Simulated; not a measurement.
GdO: equation of state with PBE

GdO:

```xyz
2
Lattice="2.8018 0.0000 0.0000 0.0000 2.8018 0.0000 0.0000 0.0000 2.8018" Properties=species:S:1:pos:R:3 pbc="T T T"
Gd    0.0000    0.0000    0.0000
O     1.4009    1.4009    1.4009
```

The cell comes from a database or a generator and needn't be the stable form of this composition.

- Program: an electronic-structure code
- Task: equation of state
- Functional: PBE
- Potentials or basis: built-in PAW
- Cutoff: 420 eV
- Density cutoff: 1680 eV
- k mesh: 9 × 9 × 9
- Occupations: fermi-dirac, width 0.05 eV
- Spin: collinear spin, ferromagnetic start
- Starting moments: [7.0, 0.0] μB

```
Equilibrium volume : outside the volumes run
```

Energy against volume, from the lowest point:
```tsv
volume (Å³/atom)	energy (meV/atom)
10.338	402.43
10.557	311.00
10.777	230.58
10.997	160.19
11.217	98.85
11.437	45.67
11.657	0.00
```

All runs of the series together: 20 s on 2 threads of AMD EPYC 7R43 64-Core Processor (Zen 3), with other jobs on the host.

Caveat: without U or exact exchange the f levels are misplaced, which can close gaps and shift moments and volumes. The state reached can hang on the start; a lower one may exist.
